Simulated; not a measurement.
**BF2 (SMILES F[B]F): UB3LYP/6-31G(d) (Cartesian functions)**

What is the electronic atomisation energy of BF2 at UB3LYP/6-31G* (Cartesian functions)? 

The results are computed with an electronic-structure code.

39 further runs of the same task are left out: 39 set aside as unsound or not needed.

### 1 Starting point

The species is BF2 (3 atoms), meant as a doublet with charge 0. SMILES: `F[B]F`. Geometry: relaxed at PBE0-D4/def2-TZVP.

Bond lengths: F1–B2 1.306 Å, B2–F3 1.306 Å. Angles: F1–B2–F3 121.1°.

### 2 The energy at UB3LYP/6-31G(d) (Cartesian functions)

in.yaml

```yaml
crystal:
  periodic: [false, false, false]
  atoms:
    - {symbol: F, position_ang: [0.513100, -1.044300, 0.160000]}
    - {symbol: B, position_ang: [0.279000, 0.240500, 0.181300]}
    - {symbol: F, position_ang: [-0.802900, 0.738900, -0.354600]}
basis:
  gaussian:
    orbitals: "6-31G*"
output:
  orbitals: {seedname: orbitals}
accuracy: high
magnetization:
  spin_polarized: true
  initial_magnetization: 1
hamiltonian:
  xc: {name: B3LYP}
total_charge: 0
```

Launch:

```sh
dft run in.yaml --threads 1 --pin off --max-ram 3480MiB --events-out events.jsonl --progress --plain --runs-dir runs
```

The program printed:

```text
Warning: RAYON_NUM_THREADS=1 ignored (pool sized by the plan → 1); use --threads N
Functional definition: B3LYP
  name "B3LYP"
  parameter a0 = 0.2
  parameter ax = 0.72
  parameter ac = 0.81
  exchange = (1 - a0 - ax)*slater_x + ax*b88_x + a0*exact_x
  correlation = (1 - ac)*vwn_rpa_c + ac*lyp_c
849 factors; integrals over basis functions are off by at most 3.3e-9 eV
mean field evaluation 1: about -6109.0182 eV, gradient 2.3e1 eV
mean field evaluation 2: about -6106.8066 eV, gradient 3.6e1 eV
mean field evaluation 4: about -6110.6026 eV, gradient 3.0e-1 eV
mean field evaluation 8: about -6110.6330 eV, gradient 1.2e-2 eV
mean field evaluation 16: about -6110.6330 eV, gradient 7.8e-7 eV
mean field -6110.63296020 eV, -224.5616193516 hartree, gradient 7.9e-8 eV, S^2 0.751209; 0 other end points of the search recorded, 0 dependent functions left out
reference -6110.63298218 eV, -224.5616201592 hartree; 12, 11 occupied and 33, 34 virtual orbitals, 849 factors
Total energy: -6110.63298218 eV, -224.5616201592 hartree
```

Wall time 2.3 s (1 thread of Arm Neoverse V2, shared host); peak memory 0.14 GiB.

### 3 The B atom at the same level

in.yaml

```yaml
crystal:
  periodic: [false, false, false]
  atoms:
    - symbol: B
      position_ang: [0.000000, 0.000000, 0.000000]
basis:
  gaussian:
    orbitals: "6-31G*"
magnetization:
  spin_polarized: true
  initial_magnetization: 1
hamiltonian:
  xc: {name: B3LYP}
accuracy: high
```

Run the same way, it converges to -24.65435 Eh (log not shown).

### 4 The F atom, same level

run.yaml

```yaml
crystal:
  periodic: [false, false, false]
  atoms:
    - {symbol: F, position_ang: [0.000000, 0.000000, 0.000000]}
basis:
  gaussian:
    orbitals: "6-31G*"
total_charge: 0
magnetization:
  spin_polarized: true
  initial_magnetization: 1
hamiltonian:
  xc: {name: B3LYP}
accuracy: high
```

Run the same way, it converges to -99.71554 Eh (log not shown).

### 5 What came out

Level: UB3LYP/6-31G* (Cartesian functions).

| quantity | value |
| --- | --- |
| molecule: total energy | -224.56162 Eh |
| molecule: HOMO energy (highest over α and β) | -6.40 eV |
| molecule: LUMO energy (lowest over α and β) | -1.97 eV |
| molecule: ⟨S²⟩ | 0.751 |
| B atom: total energy | -24.65435 Eh |
| B atom: ⟨S²⟩ | 0.752 |
| F atom: total energy | -99.71554 Eh |
| F atom: ⟨S²⟩ | 0.751 |
| electronic atomisation energy | 12.958 eV |

**Reading.** Taking the molecule apart into free atoms costs 12.96 eV (1250 kJ/mol), before zero-point energy and without spin-orbit coupling.
